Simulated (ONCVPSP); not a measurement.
# An ONCV potential for Ni, from input to tests

Task: generate the file, and judge it by its errors in other configurations, its logarithmic derivatives, its ghosts and its cutoff.

Method: ONCVPSP 4.0.1.1 (patched build), LDA (Perdew-Wang 92), scalar-relativistic.

### Step 1. Settings

The settings as typed:

- element: nickel (Ni, Z = 28)
- type: optimised norm-conserving Vanderbilt (ONCV)
- frozen core: [Ne]
- valence charge: 18
- reference configuration: 3s2 3p6 3d8 4s1.75 (charge +0.25)
- partial waves: 3s+4s: rc 1.35 bohr, ncon 3, nbas 8, qcut 9.2 1/bohr, 2 projectors; 3p: rc 1.10 bohr, ncon 4, nbas 7, qcut 10.2 1/bohr, 1 projector; 3d: rc 1.00 bohr, ncon 3, nbas 7, qcut 16.2 1/bohr, 2 projectors, debl 3 Ha; f scattering state at 0.17 Ha: rc 1.25 bohr, ncon 4, nbas 8, qcut 9.5 1/bohr, 2 projectors, debl 1 Ha
- local potential: polynomial inside 0.95 bohr (lpopt 5, dvloc0 0 Ha)
- core correction: not asked for

An earlier all-electron run gives the scale for the radii.

All-electron outer shells of the reference configuration (LDA (PZ), scalar-relativistic, ld1.x):

| shell | level (eV) | outermost node (bohr) | outermost maximum (bohr) |
| --- | --- | --- | --- |
| 2p | -846.28 | – | 0.16 |
| 3s | -112.64 | 0.30 | 0.64 |
| 3p | -73.40 | 0.27 | 0.65 |
| 3d | -11.27 | – | 0.63 |
| 4s | -7.67 | 0.92 | 2.18 |
| 4p | -2.82 | 1.00 | 2.98 |

### Step 2. Generation

The input, Ni.dat:

```
# ATOM AND REFERENCE CONFIGURATION
# atsym  z   nc   nv     iexc    psfile
  Ni 28.00    3    4  -001012      upf
#
#   n    l    f
    1    0    2.00
    2    0    2.00
    2    1    6.00
    3    0    2.00
    3    1    6.00
    3    2    8.00
    4    0    1.75
#
# PSEUDOPOTENTIAL AND OPTIMIZATION
# lmax
    3
#
#   l,   rc,      ep,       ncon, nbas, qcut
    0    1.35    0.00    3    8    9.20
    1    1.10    0.00    4    7   10.20
    2    1.00    0.00    3    7   16.20
    3    1.25    0.17    4    8    9.50
#
# LOCAL POTENTIAL
# lloc, lpopt,  rc(5),   dvloc0
    4    5    0.95    0.00
#
# VANDERBILT-KLEINMAN-BYLANDER PROJECTORs
# l, nproj, debl
    0    2    3.40
    1    1    1.60
    2    2    3.00
    3    2    1.00
#
# MODEL CORE CHARGE
# icmod, fcfact, rcfact
    0    0.00    0.00
#
# LOG DERIVATIVE ANALYSIS
# epsh1, epsh2, depsh
   -6.00    5.00    0.04
#
# OUTPUT GRID
# rlmax, drl
    6.00    0.01
#
# TEST CONFIGURATIONS
# ncnf
    4
# nvcnf
#   n    l    f
    4
    3    0    2.00
    3    1    6.00
    3    2    8.00
    4    0    2.00
#
    4
    3    0    2.00
    3    1    6.00
    3    2    8.00
    4    0    1.00
#
    4
    3    0    2.00
    3    1    6.00
    3    2    8.00
    4    0    0.00
#
    4
    3    0    2.00
    3    1    6.00
    3    2    8.00
    4    0    1.50
#
```

Command:

```bash
$ oncvpsp.x < Ni.dat > Ni.out
```

Output in Ni.out (without the consistency checks and plot data):

```text
ONCVPSP  (Optimized Norm-Conservinng Vanderbilt PSeudopotential)
scalar-relativistic version 4.0.1.1, modified

#   n    l    f        energy (Ha)
    1    0    2.00    -3.0124388E+02
    2    0    2.00    -3.6085510E+01
    2    1    6.00    -3.1099670E+01
    3    0    2.00    -4.1394871E+00
    3    1    6.00    -2.6975035E+00
    3    2    8.00    -4.1415760E-01
    4    0    1.75    -2.8178374E-01

Reference configufation results
  iterations    31
  all-electron total energy (Ha)   -1.51799796D+03

Begin loop to  construct optimized pseudo wave functions
and semi-local pseudopoentials for all angular momenta

Calculating optimized projector #   1

 for l=   0

    Fraction of norm inside rc  0.968097
    Optimizing pswf for qcut=   9.21 a_B^-1,  ecut=  42.37 Ha
    Residual kinetic energy error=  4.77D-07 Ha

    Energy error per electron        Cutoff
         Ha          eV             Ha
         0.01000     0.27211       11.22
         0.00100     0.02721       19.46
         0.00010     0.00272       30.17
         0.00001     0.00027       35.84

Calculating optimized projector #   2

 for l=   0

    Fraction of norm inside rc  0.056759
    Optimizing pswf for qcut=   9.21 a_B^-1,  ecut=  42.37 Ha
    Residual kinetic energy error=  6.79D-07 Ha

    Energy error per electron        Cutoff
         Ha          eV             Ha
         0.01000     0.27211        8.45
         0.00100     0.02721       13.93
         0.00010     0.00272       29.52
         0.00001     0.00027       36.14

Calculating optimized projector #   1

 for l=   1

    Fraction of norm inside rc  0.852175
    Optimizing pswf for qcut=  10.22 a_B^-1,  ecut=  52.20 Ha
    Residual kinetic energy error=  1.99D-05 Ha

    Energy error per electron        Cutoff
         Ha          eV             Ha
         0.01000     0.27211       32.41
         0.00100     0.02721       40.78
         0.00010     0.00272       47.55
         0.00001     0.00027       62.41

   Wellstate for l =  2  n =  5
     eigenvalue =   2.5858
     asymptotic potential =   3.0858
     half-point radius =  2.9533

Calculating optimized projector #   1

 for l=   2

    Fraction of norm inside rc  0.604043
    Optimizing pswf for qcut=  16.22 a_B^-1,  ecut= 131.51 Ha
    Residual kinetic energy error=  5.98D-07 Ha

    Energy error per electron        Cutoff
         Ha          eV             Ha
         0.01000     0.27211       79.74
         0.00100     0.02721       95.95
         0.00010     0.00272      108.80
         0.00001     0.00027      119.05

Calculating optimized projector #   2

 for l=   2

    Fraction of norm inside rc  0.057905
    Optimizing pswf for qcut=  16.22 a_B^-1,  ecut= 131.51 Ha
    Residual kinetic energy error=  4.81D-07 Ha

    Energy error per electron        Cutoff
         Ha          eV             Ha
         0.01000     0.27211       72.66
         0.00100     0.02721       92.02
         0.00010     0.00272      107.09
         0.00001     0.00027      118.72

   Wellstate for l =  3  n =  4
     eigenvalue =   0.1700
     asymptotic potential =   0.6700
     half-point radius = 14.3090

   Wellstate for l =  3  n =  5
     eigenvalue =   1.1700
     asymptotic potential =   1.6700
     half-point radius =  5.6131

Calculating optimized projector #   1

 for l=   3

    Fraction of norm inside rc  0.000026
    Optimizing pswf for qcut=   9.51 a_B^-1,  ecut=  45.26 Ha
    Residual kinetic energy error=  5.11D-09 Ha

    Energy error per electron        Cutoff
         Ha          eV             Ha
         0.01000     0.27211        0.48
         0.00100     0.02721        1.04
         0.00010     0.00272        2.75
         0.00001     0.00027        8.83

Calculating optimized projector #   2

 for l=   3

    Fraction of norm inside rc  0.006211
    Optimizing pswf for qcut=   9.51 a_B^-1,  ecut=  45.26 Ha
    Residual kinetic energy error=  2.09D-06 Ha

    Energy error per electron        Cutoff
         Ha          eV             Ha
         0.01000     0.27211        5.40
         0.00100     0.02721       15.43
         0.00010     0.00272       28.62
         0.00001     0.00027       39.27

Construct Vanderbilt / Kleinmman-Bylander projectors

B matrix Hermiticity error, ll=   0
   1   2    4.3016E-04

  Orthonormal projector coefficients  9.8676E+00  1.7531E+00

B matrix Hermiticity error, ll=   2
   1   2   -3.3633E-04

  Orthonormal projector coefficients -1.6786E+01 -3.9160E+00

B matrix Hermiticity error, ll=   3
   1   2    6.5407E-08

  Orthonormal projector coefficients -9.4265E+00 -1.0136E+00

Pseudoatom total energy -169.804962

Diagnostic tests using Vanderbilt-Kleinman-Bylander pseudopotentials
  1 or more projectors used as specified by nproj input data

   l    rcore       rmatch      e in        delta e   norm test  slope test

   0   1.3515116   1.3925464  -4.1394871   0.0000122   1.0002290   1.0002072
   0   1.3515116   1.3925464  -0.2817837   0.0000070   1.0000472   1.0000239

   1   1.1027788   1.1362616  -2.6975035  -0.0000177   0.9999903   1.0000105

   2   1.0021223   1.0325489  -0.4141576  -0.0000124   1.0001278   1.0001153
   2   1.0021223   1.0325489   2.5858424   0.0000000   1.0004023   1.0004023

   3   1.2503915   1.2883561   0.1700000   0.0000512   1.0000637   1.0000637
   3   1.2503915   1.2883561   1.1700000   0.0000746   1.0000871   1.0000871

 Testing for bound ghosts
   n   l    E NL Schr. Eq   E Basis Diag.   E Cutoff

   1   0       -4.139475       -4.139480    144.84
   2   0       -0.281777       -0.180992    144.84

   2   1       -2.697521       -2.697403    127.66

   3   2       -0.414170       -0.394416    256.69

 Testing for highly-localized positive-energy ghosts
       l    <radius>/rc     E Basis Diag.   E Cutoff

Test configuration 0

   n   l     f        eae           eps        diff
   1   0  2.0000 -301.24387542
   2   0  2.0000  -36.08550979
   2   1  6.0000  -31.09966988
   3   0  2.0000   -4.13948714   -4.13947491    1.22D-05
   3   1  6.0000   -2.69750353   -2.69752128   -1.77D-05
   3   2  8.0000   -0.41415760   -0.41416995   -1.24D-05
   4   0  1.7500   -0.28178374   -0.28177674    7.00D-06

    Total energies and differences
      AE_ref= -1.51799796D+03  AE_tst= -1.51799796D+03  dif=  0.00D+00
      PS_ref= -1.69804962D+02  PS_tst= -1.69804962D+02  dif= -1.71D-13
      PSP excitation error=  1.71D-13

Test configuration 1

   n   l     f        eae           eps        diff
   1   0  2.0000 -301.16499621
   2   0  2.0000  -36.00806778
   2   1  6.0000  -31.02210308
   3   0  2.0000   -4.06083458   -4.06089518   -6.06D-05
   3   1  6.0000   -2.61874951   -2.61879713   -4.76D-05
   3   2  8.0000   -0.33590010   -0.33588378    1.63D-05
   4   0  2.0000   -0.21533508   -0.21533618   -1.09D-06

    Total energies and differences
      AE_ref= -1.51799796D+03  AE_tst= -1.51806003D+03  dif= -6.21D-02
      PS_ref= -1.69804962D+02  PS_tst= -1.69867039D+02  dif= -6.21D-02
      PSP excitation error=  5.57D-06

Test configuration 2

   n   l     f        eae           eps        diff
   1   0  2.0000 -301.50453291
   2   0  2.0000  -36.34041251
   2   1  6.0000  -31.35507187
   3   0  2.0000   -4.39856387   -4.39831572    2.48D-04
   3   1  6.0000   -2.95686622   -2.95677296    9.33D-05
   3   2  8.0000   -0.67117590   -0.67129890   -1.23D-04
   4   0  1.0000   -0.49632983   -0.49627989    4.99D-05

    Total energies and differences
      AE_ref= -1.51799796D+03  AE_tst= -1.51770746D+03  dif=  2.91D-01
      PS_ref= -1.69804962D+02  PS_tst= -1.69514447D+02  dif=  2.91D-01
      PSP excitation error= -9.56D-06

Test configuration 3

   n   l     f        eae           eps        diff
   1   0  2.0000 -301.89807023
   2   0  2.0000  -36.72270517
   2   1  6.0000  -31.73833666
   3   0  2.0000   -4.78763583   -4.78705890    5.77D-04
   3   1  6.0000   -3.34620687   -3.34593803    2.69D-04
   3   2  8.0000   -1.05508246   -1.05544013   -3.58D-04

    Total energies and differences
      AE_ref= -1.51799796D+03  AE_tst= -1.51705871D+03  dif=  9.39D-01
      PS_ref= -1.69804962D+02  PS_tst= -1.68865746D+02  dif=  9.39D-01
      PSP excitation error=  3.18D-05

Test configuration 4

   n   l     f        eae           eps        diff
   1   0  2.0000 -301.32696939
   2   0  2.0000  -36.16692575
   2   1  6.0000  -31.18123149
   3   0  2.0000   -4.22221338   -4.22212432    8.91D-05
   3   1  6.0000   -2.78033009   -2.78031390    1.62D-05
   3   2  8.0000   -0.49634949   -0.49639426   -4.48D-05
   4   0  1.5000   -0.35100483   -0.35098669    1.81D-05

    Total energies and differences
      AE_ref= -1.51799796D+03  AE_tst= -1.51791892D+03  dif=  7.90D-02
      PS_ref= -1.69804962D+02  PS_tst= -1.69725920D+02  dif=  7.90D-02
      PSP excitation error= -4.91D-06
```

It took 6 s on 1 thread of Neoverse-N1, shared host.

Partial waves on a coarse radial grid (AE all-electron, PS pseudo):

| r (bohr) | 3p AE | 3p PS | 3d AE | 3d PS |
| --- | --- | --- | --- | --- |
| 0.068 | -0.4414 | 0.0378 | 0.0388 | 0.0092 |
| 0.135 | -0.6420 | 0.1430 | 0.1776 | 0.0659 |
| 0.202 | -0.4231 | 0.3014 | 0.3679 | 0.1946 |
| 0.270 | -0.0098 | 0.4946 | 0.5598 | 0.3892 |
| 0.338 | 0.4149 | 0.6958 | 0.7209 | 0.6107 |
| 0.405 | 0.7577 | 0.8788 | 0.8394 | 0.8088 |
| 0.473 | 1.0022 | 1.0305 | 0.9191 | 0.9537 |
| 0.540 | 1.1459 | 1.1347 | 0.9632 | 1.0285 |
| 0.608 | 1.2111 | 1.1907 | 0.9804 | 1.0449 |
| 0.675 | 1.2155 | 1.1993 | 0.9767 | 1.0229 |
| 0.742 | 1.1789 | 1.1696 | 0.9586 | 0.9836 |
| 0.810 | 1.1146 | 1.1104 | 0.9301 | 0.9397 |
| 0.878 | 1.0344 | 1.0330 | 0.8952 | 0.8974 |
| 0.945 | 0.9480 | 0.9477 | 0.8570 | 0.8571 |
| 1.013 | 0.8585 | 0.8585 | 0.8163 | 0.8162 |
| 1.080 | 0.7721 | 0.7721 | 0.7756 | 0.7755 |
| 1.148 | 0.6887 | 0.6887 | 0.7345 | 0.7344 |
| 1.215 | 0.6120 | 0.6120 | 0.6949 | 0.6948 |
| 1.283 | 0.5405 | 0.5405 | 0.6559 | 0.6559 |
| 1.350 | 0.4765 | 0.4765 | 0.6191 | 0.6190 |
| 1.418 | 0.4179 | 0.4179 | 0.5833 | 0.5832 |
| 1.485 | 0.3663 | 0.3663 | 0.5498 | 0.5497 |
| 1.553 | 0.3198 | 0.3198 | 0.5175 | 0.5175 |
| 1.620 | 0.2792 | 0.2792 | 0.4875 | 0.4874 |
| 1.688 | 0.2428 | 0.2428 | 0.4586 | 0.4586 |
| 1.755 | 0.2113 | 0.2113 | 0.4318 | 0.4318 |

### Step 3. The configuration tests of the same run

Excitation and ionisation energies from 3s2 3p6 3d8 4s1.75, with the error of the potential.

```tsv
valence configuration	charge	ΔE all-electron (eV)	error AE − PS (meV)
3s2 3p6 3d8 4s2	0	-1.689	+0.2
3s2 3p6 3d8 4s1	+1	7.905	-0.3
3s2 3p6 3d8 4s0	+2	25.558	+0.9
3s2 3p6 3d8 4s1.5	+0.5	2.151	-0.1
```

### Step 4. Logarithmic derivatives

Taken from the files of the generation run. The phase is arctan(r·R′/R) of the radial function R, unwrapped, with energies in Ha. A pole is an energy at which the radial function vanishes at the test radius. The pseudo phase is shifted by a multiple of π to meet the all-electron one at the reference energy. Levels narrower than the energy grid can be missing from the poles. The last column is the largest difference on the grid between −0.5 and +0.5 Ha.

```tsv
channel	radius (bohr)	reference (Ha)	poles AE	poles PS	window around the reference with phases within 0.05 rad (Ha)	largest difference near zero (rad)
s	1.37	-0.28	-3.75	-3.75	the whole range	0.000
p	1.12	-2.70	-1.17	-1.22	below 1.3	0.027
d	1.01	-0.41	1.84	1.84	the whole range	0.000
f	1.27	0.17	none	none	the whole range	0.000
```

Phases (rad) along the scan:

| E (Ha) | p AE | p PS | s AE | s PS |
| --- | --- | --- | --- | --- |
| -5.96 | 0.982 | 0.972 | 1.139 | 1.139 |
| -5.40 | 0.849 | 0.834 | 0.995 | 0.995 |
| -4.84 | 0.613 | 0.593 | 0.446 | 0.446 |
| -4.28 | 0.165 | 0.141 | -1.169 | -1.169 |
| -3.72 | -0.496 | -0.509 | -1.583 | -1.583 |
| -3.16 | -1.001 | -1.003 | -1.721 | -1.721 |
| -2.60 | -1.273 | -1.273 | -1.806 | -1.806 |
| -2.04 | -1.427 | -1.429 | -1.881 | -1.882 |
| -1.48 | -1.528 | -1.532 | -1.964 | -1.964 |
| -0.92 | -1.602 | -1.610 | -2.069 | -2.069 |
| -0.36 | -1.662 | -1.676 | -2.222 | -2.222 |
| 0.20 | -1.716 | -1.737 | -2.467 | -2.467 |
| 0.76 | -1.768 | -1.801 | -2.875 | -2.875 |
| 1.32 | -1.823 | -1.874 | -3.417 | -3.419 |
| 1.88 | -1.885 | -1.966 | -3.867 | -3.869 |
| 2.44 | -1.960 | -2.092 | -4.142 | -4.145 |
| 3.00 | -2.057 | -2.285 | -4.306 | -4.309 |
| 3.56 | -2.190 | -2.603 | -4.412 | -4.415 |
| 4.12 | -2.386 | -3.091 | -4.485 | -4.489 |
| 4.68 | -2.681 | -3.612 | -4.538 | -4.543 |

### Step 5. Convergence and ghost test

From the same output: the cutoffs (Ha) at which the residual kinetic energy of the hardest occupied pseudo-wave falls to 1 and 0.1 mHa per electron are 96 Ha and 109 Ha.

The program's own ghost test: no bound ghost flagged; no localised positive-energy state flagged.

Cutoff (Ha) at which the first wave of each channel reaches a given error (Ha per electron):

```csv
error,s,p,d,f
1.0e-02,11.2,32.4,79.7,0.5
3.2e-03,13.1,36.8,88.3,0.7
1.0e-03,19.5,40.8,95.9,1.0
3.2e-04,26.3,44.4,102.8,1.6
1.0e-04,30.2,47.6,108.8,2.8
3.2e-05,33.2,51.0,114.2,4.9
1.0e-05,35.8,62.4,119.1,8.8
```

### Step 6. Outcome

| quantity | value |
| --- | --- |
| cutoffs for 1 and 0.1 mHa per electron, occupied waves | 96 Ha and 109 Ha |
| bound ghosts | none found |
| GHOST(+) flags | none at low energy |
| largest test error (AE − PS) | +0.9 meV, for 3s2 3p6 3d8 4s0 |
| largest phase difference near zero energy, channels read | 0.027 rad |

What this shows: By total energies transferability is very good: the largest error is 0.9 meV on 25.6 eV, for 3s2 3p6 3d8 4s0. It counts as very hard, with 96 Ha needed at the looser tolerance. At the looser tolerance the 3d wave is the slowest; 3p needs 41 Ha. No bound ghost shows below the valence levels. Near zero energy the phases of the channels with partial waves agree within 0.027 rad. All of this concerns the isolated atom, not yet a solid.
